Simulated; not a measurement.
**Cs2Sb: from a guess to a relaxed structure**

Where does this trial cell of Cs2Sb go when cell and atoms are let free?

Computed with an electronic-structure code (DFT PBE, scalar-relativistic, plane waves, PAW, unless a step's input says otherwise).

## (1) The system as given

It takes space group P4/mmm (No. 123, tetragonal). The conventional cell has a = 5.283 Å, b = 5.283 Å, c = 5.755 Å, α = 90.00°, β = 90.00°, γ = 90.00°. Cs (site symmetry 4/mmm) is surrounded by 4 Cs at 3.74 Å. Around Cs (site symmetry 4/mmm) lie 2 Sb at 2.88 Å. Around Sb (site symmetry 4/mmm) lie 2 Cs at 2.88 Å.

As a file:

```
Cs Sb
1.0
     5.28267    0.00000    0.00000
     0.00000    5.28267    0.00000
     0.00000    0.00000    5.75510
Cs Sb
2 1
Cartesian
  2.6413 2.6413 0.0000
  0.0000 0.0000 0.0000
  0.0000 0.0000 2.8776
```

A structure generator made this guess: random cell by space group and Wyckoff sites (P4/mmm, No. 123). Its size is a rough estimate.

## (2) A first look at the guess

Contents of input.yaml:

```yaml
crystal:
  lattice:
    - [5.28267411, 0.0, 0.0]
    - [0.0, 5.28267411, 0.0]
    - [0.0, 0.0, 5.75510103]
  atoms:
    - { symbol: Cs, position: [0.5, 0.5, 0.0] }
    - { symbol: Cs, position: [0.0, 0.0, 0.0] }
    - { symbol: Sb, position: [0.0, 0.0, 0.5] }
basis:
  ecutwfc: 420
kpoints:
  mp_grid: { grid: [4, 4, 4] }
hamiltonian:
  xc: pbe
scf:
  occupations: { method: gaussian, width: 0.1 }
  lower_state_search: "off"
output:
  forces: true
  stress: true
  eigenvalues: true
```

Command:

```bash
$ dft run input.yaml --threads 1 --pin off --max-ram 2560MiB --backend cpu --events-out ev --progress --plain --runs-dir out
```

Output (excerpt; [...] marks lines left out):

```text
[...]
SCF converged after 8 iterations
Free energy (F): -17823.857147 eV
[...]
E sigma→0 (E₀):  -17823.844316 eV
Entropy (-TS):   -0.025661 eV (-8.554 meV/atom)
Fermi energy:    5.589079 eV
[...]
--- Forces (eV/Å), atoms counted from 1 ---
  atom   1  Cs     0.00000000    -0.00000000     0.00000000
  atom   2  Cs    -0.00000000     0.00000000     0.00000000
  atom   3  Sb     0.00000000     0.00000000     0.00000000
[...]
--- Stress (GPa, compression-positive) ---
        2.004821       0.000000       0.000000
        0.000000       2.004821       0.000000
        0.000000       0.000000       9.101678
  P = ⅓ Tr σ = 4.3704 GPa (43.704 kbar)
--- Band table (eV; the first three rows and the last of 18) ---
  k-point 0: bands = ["-22.8104", "-22.6751", "-22.6751", "-22.4395", "-22.4384", "-18.4975", "-17.8020", "-5.7781", "-5.7781", "-5.5428", "-4.9231", "-4.3201", "-4.3201", "-2.8443", "5.1829", "5.3247", "5.5149", "5.5149", "6.9076", "7.3456", "7.6974"]
[...]
```

Run time: 5 s. Hardware: 1 thread of Intel Xeon Platinum 8488C (Sapphire Rapids), shared host; peak memory 0.46 GiB.

From the probe: pressure 4.4 GPa, largest force 0.00 eV/Å, gap on this mesh none (metal). A cheap, loose relaxation comes first.

## (3) A loose first relaxation

Edit input.yaml of step 2 so:

```diff
@@ -22 +22,6 @@
   eigenvalues: true
+relax:
+  adjacent_minimum: "off"
+  f_tol: 0.04
+  max_steps: 70
+  cell: { stress_tol: 0.4 }
```

Command:

```bash
$ dft run input.yaml --threads 1 --pin off --max-ram 2560MiB --backend cpu --events-out ev --progress --plain --runs-dir out
```

Output:

```text
Warning: RAYON_NUM_THREADS=1 ignored (pool sized by the plan → 1); use --threads N
Engine: dft, x86_64-unknown-linux-gnu
Pseudopotentials: kind: paw
Pseudopotential: Cs, paw, valence charge 9, recommended cutoff 420 eV (normal), Cs.paw
Pseudopotential: Sb, paw, valence charge 15, recommended cutoff 420 eV (normal), Sb.paw
Functional definition: PBE
  parameter kappa = 0.804
  parameter beta = 0.06672455060314922
  exchange = pbe_x(kappa = kappa, mu = beta*pi^2/3)
  correlation = pbe_c(beta = beta)
Crystal: 3 atoms, lattice volume = 160.606 Å³
Basis set: ecut = 420 eV, 3107 PW (Γ), exchange–correlation on 72×72×80 points (8 copies of the dense FFT grid, shifted against one another)
Bands: 21, of which v1, the nominal top of the filled ones, is band 17 counted from 1 (16 counted from 0)
Symmetry: 16 space group operations
Space group: P4/mmm (ITA 123), of the structure as read, at distance tolerance 5.4e-5 Å
k-points: 18 of 64
Non-local potential: Cs, projectors of the file, l = 0: 3, l = 1: 2, l = 2: 2, l = 3: 2
Non-local potential: Sb, projectors of the file, l = 0: 2, l = 1: 2, l = 2: 2, l = 3: 2
PAW form: soft (Blöchl's): semilocal exchange-correlation on the pseudo side does not see the compensation charge
PAW one-centre angular grid: Cs, 194 points (default); XC on 64 Gauss nodes
PAW one-centre angular grid: Sb, 590 points (default); XC on 64 Gauss nodes
Initial density: superposition of atomic densities (neutral atoms: chi_scale 0, normalization atom), corrected by the library's trained network
Initial wavefunctions: pseudopotential atomic-orbital guess
Functional: x = pbe(κ = 0.804, μ = 0.2195149727645171), c = pbe(β = 0.06672455060314922)
SCF iter   1: F=—  HF=-17823.852450 eV  |F-HF|=—  |Δ(HF+E_count)|=         —  Δρ=2.65e-3  dr2=1.71e-2  ethr=1.77e-3  ⟨swp⟩=6.5  Hψ=2073  notcnv=0
preconditioner: auto → LDOS  [metal: Δε(μ)=0.015 eV  Ē_g=9.526 eV  σ=0.100 eV  W_gap=0.08  n_scr=26 (ndim 8)  ℏωp=12.8 eV  f_vac=0.036  D(μ)=5.36/eV (n_scr^D=32)  β→1.0]
SCF iter   2: F=—  HF=-17823.857622 eV  |F-HF|=—  |Δ(HF+E_count)|=   5.17e-3  Δρ=1.10e-3  dr2=4.01e-3  ethr=5.19e-5  ⟨swp⟩=2.6  Hψ=775  notcnv=0
SCF iter   3: F=—  HF=-17823.857374 eV  |F-HF|=—  |Δ(HF+E_count)|=   2.48e-4  Δρ=6.36e-4  dr2=1.12e-3  ethr=1.22e-5  ⟨swp⟩=2.2  Hψ=513  notcnv=0
SCF iter   4: F=—  HF=-17823.857201 eV  |F-HF|=—  |Δ(HF+E_count)|=   1.73e-4  Δρ=2.66e-4  dr2=2.70e-4  ethr=3.39e-6  ⟨swp⟩=2.3  Hψ=551  notcnv=0
SCF iter   5: F=—  HF=-17823.857149 eV  |F-HF|=—  |Δ(HF+E_count)|=   5.23e-5  Δρ=1.01e-4  dr2=2.54e-5  ethr=8.17e-7  ⟨swp⟩=2.7  Hψ=647  notcnv=0
SCF iter   6: F=—  HF=-17823.857149 eV  |F-HF|=—  |Δ(HF+E_count)|=   7.39e-8  Δρ=5.07e-5  dr2=8.62e-6  ethr=7.70e-8  ⟨swp⟩=2.0  Hψ=665  notcnv=0
SCF iter   7: F=—  HF=-17823.857146 eV  |F-HF|=—  |Δ(HF+E_count)|=   2.20e-6  Δρ=1.62e-5  dr2=2.67e-7  ethr=2.61e-8  ⟨swp⟩=2.0  Hψ=677  notcnv=0
SCF iter   8: F=-17823.857147 eV  HF=-17823.857147 eV  |F-HF|=2.56e-8  |Δ(HF+E_count)|=   3.73e-7  Δρ=6.89e-6  dr2=4.52e-8  ethr=3.03e-10  ⟨swp⟩=7.9  Hψ=1872  notcnv=0
SCF 1 converged in 8 iterations: F = -17823.857147 eV  dr2 = 4.52e-8
relax step   1: F+E_penalty+E_count = -17823.85714675 eV  Δ(F+E_penalty+E_count) = +0.000e0 eV  max|allowed force component| = 7.461e-30 eV/Å  Δτ_max = 0.0000 Å  P = +4.370 GPa  Ω = 160.606 Å³  (8 SCF iters, dr2 threshold 1.00e-7 eV, accepted)
Crystal: 3 atoms, lattice volume = 172.118 Å³
Basis set: ecut = 420 eV, 3349 PW (Γ), exchange–correlation on 72×72×80 points (8 copies of the dense FFT grid, shifted against one another)
Initial density: handed on by an earlier stage of this run
Initial wavefunctions: those handed on with the density
iter 1 solved again at ethr=1.94e-4 eV; its pass at ethr=3.10e-3 eV (dr2=6.40e-2 eV) is discarded
SCF iter   1: F=—  HF=-17824.276236 eV  |F-HF|=—  |Δ(HF+E_count)|=         —  Δρ=4.39e-3  dr2=6.15e-2  ethr=1.94e-4  ⟨swp⟩=2.0  Hψ=2327  notcnv=0
preconditioner: auto → LDOS  [metal: Δε(μ)=0.021 eV  Ē_g=9.354 eV  σ=0.100 eV  W_gap=0.12  n_scr=26 (ndim 8)  ℏωp=12.3 eV  f_vac=0.051  D(μ)=4.54/eV (n_scr^D=28)  β→1.0]
SCF iter   2: F=—  HF=-17824.261711 eV  |F-HF|=—  |Δ(HF+E_count)|=   1.45e-2  Δρ=1.87e-3  dr2=3.97e-3  ethr=1.86e-4  ⟨swp⟩=2.0  Hψ=530  notcnv=0
SCF iter   3: F=—  HF=-17824.263935 eV  |F-HF|=—  |Δ(HF+E_count)|=   2.22e-3  Δρ=4.79e-4  dr2=8.73e-4  ethr=1.20e-5  ⟨swp⟩=2.0  Hψ=501  notcnv=0
SCF iter   4: F=—  HF=-17824.264031 eV  |F-HF|=—  |Δ(HF+E_count)|=   9.68e-5  Δρ=2.64e-4  dr2=2.06e-4  ethr=2.64e-6  ⟨swp⟩=2.0  Hψ=424  notcnv=0
SCF iter   5: F=—  HF=-17824.264042 eV  |F-HF|=—  |Δ(HF+E_count)|=   1.03e-5  Δρ=9.01e-5  dr2=1.86e-5  ethr=6.25e-7  ⟨swp⟩=2.2  Hψ=560  notcnv=0
SCF iter   6: F=—  HF=-17824.264046 eV  |F-HF|=—  |Δ(HF+E_count)|=   4.56e-6  Δρ=2.69e-5  dr2=9.63e-7  ethr=5.63e-8  ⟨swp⟩=2.0  Hψ=678  notcnv=0
SCF iter   7: F=-17824.264046 eV  HF=-17824.264046 eV  |F-HF|=1.60e-8  |Δ(HF+E_count)|=   2.21e-7  Δρ=5.87e-6  dr2=6.74e-8  ethr=9.09e-10  ⟨swp⟩=7.4  Hψ=1945  notcnv=0
SCF 2 converged in 7 iterations: F = -17824.264046 eV  dr2 = 6.74e-8
relax step   2: F+E_penalty+E_count = -17824.26404644 eV  Δ(F+E_penalty+E_count) = -4.069e-1 eV  max|allowed force component| = 3.524e-29 eV/Å  Δτ_max = 0.0000 Å  P = +3.061 GPa  Ω = 172.118 Å³  energy of the carried Pulay correction = -4.787e-4 eV  (7 SCF iters, dr2 threshold 3.00e-7 eV, accepted)
Crystal: 3 atoms, lattice volume = 188.876 Å³
Basis set: ecut = 420 eV, 3649 PW (Γ), exchange–correlation on 72×72×80 points (8 copies of the dense FFT grid, shifted against one another)
iter 1 solved again at ethr=8.40e-5 eV; its pass at ethr=3.10e-3 eV (dr2=2.77e-2 eV) is discarded
SCF iter   1: F=—  HF=-17824.573222 eV  |F-HF|=—  |Δ(HF+E_count)|=         —  Δρ=2.88e-3  dr2=2.85e-2  ethr=8.40e-5  ⟨swp⟩=1.6  Hψ=2537  notcnv=0
preconditioner: auto → LDOS  [metal: Δε(μ)=0.077 eV  Ē_g=9.287 eV  σ=0.100 eV  W_gap=0.39  n_scr=28 (ndim 8)  ℏωp=11.8 eV  f_vac=0.056  D(μ)=2.47/eV (n_scr^D=14)  β→1.0]
SCF iter   2: F=—  HF=-17824.569069 eV  |F-HF|=—  |Δ(HF+E_count)|=   4.15e-3  Δρ=1.77e-3  dr2=1.74e-2  ethr=8.40e-5  ⟨swp⟩=2.1  Hψ=729  notcnv=0
SCF iter   3: F=—  HF=-17824.565724 eV  |F-HF|=—  |Δ(HF+E_count)|=   3.35e-3  Δρ=2.72e-4  dr2=3.60e-4  ethr=5.28e-5  ⟨swp⟩=2.3  Hψ=517  notcnv=0
SCF iter   4: F=—  HF=-17824.565832 eV  |F-HF|=—  |Δ(HF+E_count)|=   1.08e-4  Δρ=1.39e-4  dr2=8.76e-5  ethr=1.09e-6  ⟨swp⟩=2.0  Hψ=653  notcnv=0
SCF iter   5: F=—  HF=-17824.565798 eV  |F-HF|=—  |Δ(HF+E_count)|=   3.33e-5  Δρ=3.53e-5  dr2=3.14e-6  ethr=2.65e-7  ⟨swp⟩=2.0  Hψ=675  notcnv=0
SCF iter   6: F=-17824.565799 eV  HF=-17824.565799 eV  |F-HF|=7.05e-9  |Δ(HF+E_count)|=   1.13e-6  Δρ=7.42e-6  dr2=2.00e-7  ethr=9.09e-10  ⟨swp⟩=5.8  Hψ=2170  notcnv=0
SCF 3 converged in 6 iterations: F = -17824.565799 eV  dr2 = 2.00e-7
relax step   3: F+E_penalty+E_count = -17824.56579935 eV  Δ(F+E_penalty+E_count) = -3.018e-1 eV  max|allowed force component| = 1.101e-30 eV/Å  Δτ_max = 0.0000 Å  P = +1.837 GPa  Ω = 188.876 Å³  energy of the carried Pulay correction = -1.103e-3 eV  (6 SCF iters, dr2 threshold 3.00e-7 eV, accepted)
Crystal: 3 atoms, lattice volume = 212.865 Å³
Basis set: ecut = 420 eV, 4163 PW (Γ), exchange–correlation on 72×72×80 points (8 copies of the dense FFT grid, shifted against one another)
iter 1 solved again at ethr=8.49e-5 eV; its pass at ethr=3.10e-3 eV (dr2=2.80e-2 eV) is discarded
SCF iter   1: F=—  HF=-17824.740092 eV  |F-HF|=—  |Δ(HF+E_count)|=         —  Δρ=2.08e-3  dr2=2.86e-2  ethr=8.49e-5  ⟨swp⟩=1.3  Hψ=2648  notcnv=0
preconditioner: auto → LDOS  [metal: Δε(μ)=0.061 eV  Ē_g=9.194 eV  σ=0.100 eV  W_gap=0.32  n_scr=28 (ndim 8)  ℏωp=11.1 eV  f_vac=0.084  D(μ)=2.73/eV (n_scr^D=14)  β→1.0]
SCF iter   2: F=—  HF=-17824.734732 eV  |F-HF|=—  |Δ(HF+E_count)|=   5.36e-3  Δρ=8.16e-4  dr2=4.27e-3  ethr=8.49e-5  ⟨swp⟩=3.1  Hψ=668  notcnv=0
SCF iter   3: F=—  HF=-17824.734471 eV  |F-HF|=—  |Δ(HF+E_count)|=   2.61e-4  Δρ=3.57e-4  dr2=4.82e-4  ethr=1.29e-5  ⟨swp⟩=2.0  Hψ=677  notcnv=0
SCF iter   4: F=—  HF=-17824.734490 eV  |F-HF|=—  |Δ(HF+E_count)|=   1.89e-5  Δρ=1.04e-4  dr2=2.68e-5  ethr=1.46e-6  ⟨swp⟩=2.0  Hψ=674  notcnv=0
SCF iter   5: F=—  HF=-17824.734525 eV  |F-HF|=—  |Δ(HF+E_count)|=   3.48e-5  Δρ=2.51e-5  dr2=2.33e-6  ethr=8.13e-8  ⟨swp⟩=2.0  Hψ=679  notcnv=0
SCF iter   6: F=-17824.734526 eV  HF=-17824.734526 eV  |F-HF|=5.05e-8  |Δ(HF+E_count)|=   6.45e-7  Δρ=3.77e-6  dr2=4.05e-8  ethr=9.09e-10  ⟨swp⟩=8.6  Hψ=2025  notcnv=0
SCF 4 converged in 6 iterations: F = -17824.734526 eV  dr2 = 4.05e-8
relax step   4: F+E_penalty+E_count = -17824.73452570 eV  Δ(F+E_penalty+E_count) = -1.687e-1 eV  max|allowed force component| = 3.279e-30 eV/Å  Δτ_max = 0.0000 Å  P = +0.516 GPa  Ω = 212.865 Å³  energy of the carried Pulay correction = -1.881e-3 eV  (6 SCF iters, dr2 threshold 3.00e-7 eV, accepted)
Crystal: 3 atoms, lattice volume = 232.857 Å³
Basis set: ecut = 420 eV, 4539 PW (Γ), exchange–correlation on 72×72×80 points (8 copies of the dense FFT grid, shifted against one another)
iter 1 solved again at ethr=1.49e-4 eV; its pass at ethr=3.10e-3 eV (dr2=4.90e-2 eV) is discarded
SCF iter   1: F=—  HF=-17824.806170 eV  |F-HF|=—  |Δ(HF+E_count)|=         —  Δρ=2.24e-3  dr2=4.99e-2  ethr=1.49e-4  ⟨swp⟩=1.1  Hψ=2676  notcnv=0
preconditioner: auto → LDOS  [metal: Δε(μ)=0.047 eV  Ē_g=9.159 eV  σ=0.100 eV  W_gap=0.25  n_scr=28 (ndim 8)  ℏωp=10.6 eV  f_vac=0.096  D(μ)=3.06/eV (n_scr^D=18)  β→1.0]
SCF iter   2: F=—  HF=-17824.795287 eV  |F-HF|=—  |Δ(HF+E_count)|=   1.09e-2  Δρ=9.71e-4  dr2=7.20e-3  ethr=1.49e-4  ⟨swp⟩=2.0  Hψ=451  notcnv=0
SCF iter   3: F=—  HF=-17824.794888 eV  |F-HF|=—  |Δ(HF+E_count)|=   3.99e-4  Δρ=4.22e-4  dr2=1.16e-3  ethr=2.18e-5  ⟨swp⟩=2.3  Hψ=656  notcnv=0
SCF iter   4: F=—  HF=-17824.794843 eV  |F-HF|=—  |Δ(HF+E_count)|=   4.46e-5  Δρ=1.36e-4  dr2=8.23e-5  ethr=3.53e-6  ⟨swp⟩=2.2  Hψ=488  notcnv=0
SCF iter   5: F=—  HF=-17824.794933 eV  |F-HF|=—  |Δ(HF+E_count)|=   9.00e-5  Δρ=2.83e-5  dr2=2.98e-6  ethr=2.49e-7  ⟨swp⟩=2.9  Hψ=666  notcnv=0
SCF iter   6: F=-17824.794935 eV  HF=-17824.794935 eV  |F-HF|=3.71e-8  |Δ(HF+E_count)|=   1.74e-6  Δρ=5.24e-6  dr2=6.82e-8  ethr=9.09e-10  ⟨swp⟩=9.2  Hψ=2067  notcnv=0
SCF 5 converged in 6 iterations: F = -17824.794935 eV  dr2 = 6.82e-8
relax step   5: F+E_penalty+E_count = -17824.79493499 eV  Δ(F+E_penalty+E_count) = -6.041e-2 eV  max|allowed force component| = 4.109e-30 eV/Å  Δτ_max = 0.0000 Å  P = +0.052 GPa  Ω = 232.857 Å³  energy of the carried Pulay correction = -2.427e-3 eV  (6 SCF iters, dr2 threshold 3.00e-7 eV, accepted)
Crystal: 3 atoms, lattice volume = 242.699 Å³
Basis set: ecut = 420 eV, 4707 PW (Γ), exchange–correlation on 72×72×80 points (8 copies of the dense FFT grid, shifted against one another)
iter 1 solved again at ethr=4.44e-5 eV; its pass at ethr=3.10e-3 eV (dr2=1.46e-2 eV) is discarded
SCF iter   1: F=—  HF=-17824.810394 eV  |F-HF|=—  |Δ(HF+E_count)|=         —  Δρ=1.21e-3  dr2=1.63e-2  ethr=4.44e-5  ⟨swp⟩=2.1  Hψ=2475  notcnv=0
preconditioner: auto → LDOS  [metal: Δε(μ)=0.042 eV  Ē_g=2.103 eV  σ=0.100 eV  W_gap=0.23  n_scr=28 (ndim 8)  ℏωp=5.3 eV  f_vac=0.106  D(μ)=3.22/eV (n_scr^D=18)  β→1.0]
SCF iter   2: F=—  HF=-17824.806885 eV  |F-HF|=—  |Δ(HF+E_count)|=   3.51e-3  Δρ=5.32e-4  dr2=2.27e-3  ethr=4.44e-5  ⟨swp⟩=2.0  Hψ=441  notcnv=0
SCF iter   3: F=—  HF=-17824.806795 eV  |F-HF|=—  |Δ(HF+E_count)|=   9.00e-5  Δρ=2.15e-4  dr2=3.42e-4  ethr=6.88e-6  ⟨swp⟩=2.6  Hψ=588  notcnv=0
SCF iter   4: F=—  HF=-17824.806799 eV  |F-HF|=—  |Δ(HF+E_count)|=   4.40e-6  Δρ=6.93e-5  dr2=2.29e-5  ethr=1.04e-6  ⟨swp⟩=2.0  Hψ=438  notcnv=0
SCF iter   5: F=—  HF=-17824.806886 eV  |F-HF|=—  |Δ(HF+E_count)|=   8.67e-5  Δρ=1.32e-5  dr2=6.26e-7  ethr=6.95e-8  ⟨swp⟩=2.9  Hψ=690  notcnv=0
SCF iter   6: F=-17824.806886 eV  HF=-17824.806886 eV  |F-HF|=7.31e-9  |Δ(HF+E_count)|=   5.40e-7  Δρ=2.73e-6  dr2=2.31e-8  ethr=9.09e-10  ⟨swp⟩=8.3  Hψ=1942  notcnv=0
SCF 6 converged in 6 iterations: F = -17824.806886 eV  dr2 = 2.31e-8
relax step   6: F+E_penalty+E_count = -17824.80688647 eV  Δ(F+E_penalty+E_count) = -1.195e-2 eV  max|allowed force component| = 5.128e-30 eV/Å  Δτ_max = 0.0000 Å  P = -0.080 GPa  Ω = 242.699 Å³  energy of the carried Pulay correction = -2.666e-3 eV  (6 SCF iters, dr2 threshold 3.00e-7 eV, accepted)
Basis set: ecut = 420 eV, 4707 PW (Γ), exchange–correlation on 90×90×90 points (8 copies of the dense FFT grid, shifted against one another)
Initial wavefunctions: pseudopotential atomic-orbital guess (no wavefunctions were taken with the density)
iter 1 solved again at ethr=1.87e-6 eV; its pass at ethr=3.10e-3 eV (dr2=6.18e-4 eV) is discarded
SCF iter   1: F=—  HF=-17824.845267 eV  |F-HF|=—  |Δ(HF+E_count)|=         —  Δρ=4.83e-4  dr2=1.68e-4  ethr=1.87e-6  ⟨swp⟩=3.1  Hψ=3017  notcnv=0
preconditioner: auto → LDOS  [metal: Δε(μ)=0.043 eV  Ē_g=2.051 eV  σ=0.100 eV  W_gap=0.23  n_scr=28 (ndim 8)  ℏωp=5.3 eV  f_vac=0.104  D(μ)=3.17/eV (n_scr^D=18)  β→1.0]
SCF iter   2: F=—  HF=-17824.845563 eV  |F-HF|=—  |Δ(HF+E_count)|=   2.96e-4  Δρ=1.87e-4  dr2=6.48e-5  ethr=5.09e-7  ⟨swp⟩=2.0  Hψ=679  notcnv=0
SCF iter   3: F=—  HF=-17824.845530 eV  |F-HF|=—  |Δ(HF+E_count)|=   3.29e-5  Δρ=3.43e-5  dr2=3.50e-6  ethr=1.96e-7  ⟨swp⟩=2.0  Hψ=674  notcnv=0
SCF iter   4: F=—  HF=-17824.845508 eV  |F-HF|=—  |Δ(HF+E_count)|=   2.22e-5  Δρ=8.51e-6  dr2=2.26e-7  ethr=1.06e-8  ⟨swp⟩=2.1  Hψ=458  notcnv=0
SCF iter   5: F=—  HF=-17824.845508 eV  |F-HF|=—  |Δ(HF+E_count)|=   6.51e-8  Δρ=2.73e-6  dr2=4.56e-8  ethr=6.85e-10  ⟨swp⟩=2.0  Hψ=675  notcnv=0
SCF iter   6: F=-17824.845508 eV  HF=-17824.845508 eV  |F-HF|=5.53e-10  |Δ(HF+E_count)|=   6.32e-9  Δρ=5.36e-7  dr2=8.25e-10  ethr=5.82e-12  ⟨swp⟩=4.8  Hψ=1726  notcnv=0
SCF 7 converged in 6 iterations: F = -17824.845508 eV  dr2 = 8.25e-10
relax step   7: F+E_penalty+E_count = -17824.84550829 eV  Δ(F+E_penalty+E_count) = -3.862e-2 eV  max|allowed force component| = 2.925e-30 eV/Å  Δτ_max = 0.0000 Å  P = +0.232 GPa  Ω = 242.699 Å³  stress off target by 3.10e-1 GPa  SCF on the basis re-selected at this cell (its energy is not comparable with the rows above)  (6 SCF iters)
basis re-selected at this cell: Δ(F+E_penalty+E_count) = -3.862e-2 eV, ΔP = +0.312 GPa vs the last step (what re-selecting the basis moved, of the pressure what is left beyond the Pulay correction that the steps carried, after the strain that the cell walked since its last selection, with what the two solves' SCF thresholds leave and, on support functions, any second-order correction that the steps lacked; it is no measure of the basis error at this ecutwfc). The dense FFT grid was sized anew with the basis: this SCF ran on 45×45×45 points, the steps before it on 36×36×40, so part of this shift can come from that change (see relax.cell in the input reference). This SCF's stress stands 3.10e-1 GPa from its target on what of the cell is left free (relax.cell.stress_tol is 4.00e-1 GPa) and its largest allowed force component is 2.93e-30 eV/Å (relax.f_tol is 4.00e-2 eV/Å): within both
SCF converged after 6 iterations
Free energy (F): -17824.845508 eV
Harris-Foulkes:  -17824.845508 eV  (|F-HF|=5.53e-10)
Internal energy: -17824.829685 eV  (E = F + TS)
E sigma→0 (E₀):  -17824.837597 eV
Entropy (-TS):   -0.015823 eV (-5.274 meV/atom)
Fermi energy:    2.603692 eV
--- Per-component energies (eV) ---
  E_band       = -428.405149
  E_kinetic    = 489.878404
  E_local      = -3240.497575  (includes V_loc(G=0)·N_el)
  E_nonlocal   = 422.325606
  E_hartree    = 1390.949271
  E_xc         = -484.883909
  E_vxc        = -346.200001  (∫ρ·V_xc dr)
  E_paw        = -14708.678869  (= ΣΔE_a)
  E_vpaw       = -535.809429  (= ΣTr[D̂ρ^β])
  E_aug_tail   = -0.000004  (compensation charges beyond the density's cutoff)
  E_ewald      = -1693.922609
  E_smearing   = -0.015823  (= −TS)
  E_closure    = -0.000000  (closes the sum)
  Σ components = -17824.845508   (vs F -17824.845508, Δ=0.00e0)
--- Forces (eV/Å), atoms counted from 1 ---
  atom   1  Cs     0.00000000     0.00000000     0.00000000
  atom   2  Cs    -0.00000000     0.00000000     0.00000000
  atom   3  Sb    -0.00000000     0.00000000     0.00000000
  max |Σ_I F_I| component: 5.42e-30 eV/Å
--- Stress (GPa, compression-positive) ---
        0.310027      -0.000000       0.000000
       -0.000000       0.310027       0.000000
        0.000000       0.000000       0.075606
  P = ⅓ Tr σ = 0.2319 GPa (2.319 kbar)
--- Band table (eV; the first three rows and the last of 18) ---
  k-point 0: bands = ["-25.2039", "-25.1764", "-25.1764", "-25.1344", "-25.1337", "-21.5655", "-20.3416", "-8.4583", "-8.4583", "-8.2123", "-7.2750", "-7.2750", "-7.2246", "-5.1098", "2.2886", "2.7612", "2.7612", "3.1675", "3.2777", "4.3618", "4.7867"]
  k-point 1: bands = ["-25.2035", "-25.1765", "-25.1765", "-25.1344", "-25.1337", "-21.5654", "-20.3427", "-8.4579", "-8.4579", "-8.2170", "-7.3858", "-7.2731", "-7.2731", "-4.7265", "1.9386", "2.5651", "2.5651", "2.7951", "3.3242", "4.3789", "4.7937"]
  k-point 2: bands = ["-25.2031", "-25.1765", "-25.1765", "-25.1344", "-25.1337", "-21.5654", "-20.3437", "-8.4575", "-8.4575", "-8.2222", "-7.5154", "-7.2712", "-7.2712", "-4.3385", "1.3242", "2.4071", "2.4071", "2.8212", "3.3745", "4.3965", "4.7188"]
  k-point 17: bands = ["-25.2031", "-25.1765", "-25.1765", "-25.1344", "-25.1337", "-21.5631", "-20.3447", "-8.5096", "-8.5096", "-8.2087", "-7.5166", "-7.2533", "-7.2533", "-4.3057", "1.6127", "1.8894", "1.8894", "4.0897", "4.2628", "5.2515", "5.2515"]
--- Relaxed structure (6 steps of the walk, 6 accepted, 1 SCFs on fresh bases) ---
  F+E_penalty+E_count = -17824.84550829 eV   max|allowed force component| = 2.925e-30 eV/Å   (the final SCF, on the basis selected at the relaxed cell)
  cell:  # Å, volume = 242.6994 Å³
    - [6.047810160362019, -2.99475126842554e-33, 0.0]
    - [-2.99475126842554e-33, 6.047810160362019, 0.0]
    - [0.0, 0.0, 6.635481698896453]
  atoms:
    - { symbol: Cs, position: [0.5, 0.5, 0.0] }
    - { symbol: Cs, position: [1.4283333998125824e-34, 1.0240315586085179e-35, 0.0] }
    - { symbol: Sb, position: [8.700782120166133e-35, 7.979524487549208e-36, 0.49999999999999994] }
```

Wall time 38 s (1 thread of Intel Xeon Platinum 8488C (Sapphire Rapids), shared host); peak memory 0.55 GiB.

Step by step:

| step | energy from step 1 (eV/cell) | largest force component (eV/Å) | pressure (GPa) | volume (Å³) |
| --- | --- | --- | --- | --- |
| 1 | 0.0000 | 0.0000 | 4.37 | 160.61 |
| 2 | -0.4069 | 0.0000 | 3.06 | 172.12 |
| 3 | -0.7087 | 0.0000 | 1.84 | 188.88 |
| 4 | -0.8774 | 0.0000 | 0.52 | 212.87 |
| 5 | -0.9378 | 0.0000 | 0.05 | 232.86 |
| 6 | -0.9497 | 0.0000 | -0.08 | 242.70 |
| 7 | -0.9884 | 0.0000 | 0.23 | 242.70 |

Step 1 is the start. Step 7 repeats the geometry before it on a plane-wave basis chosen anew for that cell, so its energy need not be comparable with the rows above.

|  | before | after | change |
| --- | --- | --- | --- |
| a (Å) | 5.283 | 6.048 | +14.5 % |
| b (Å) | 5.283 | 6.048 | +14.5 % |
| c (Å) | 5.755 | 6.635 | +15.3 % |
| volume (Å³/atom) | 53.54 | 80.90 | +51.1 % |
| shortest distance (Å) | 2.878 | 3.318 | +15.3 % |
| space group (0.01 Å) | P4/mmm | P4/mmm | same |

Forces and stress were held to the start's 16 operations: a distortion of lower symmetry was not tested.

[end of part 1 of 2]
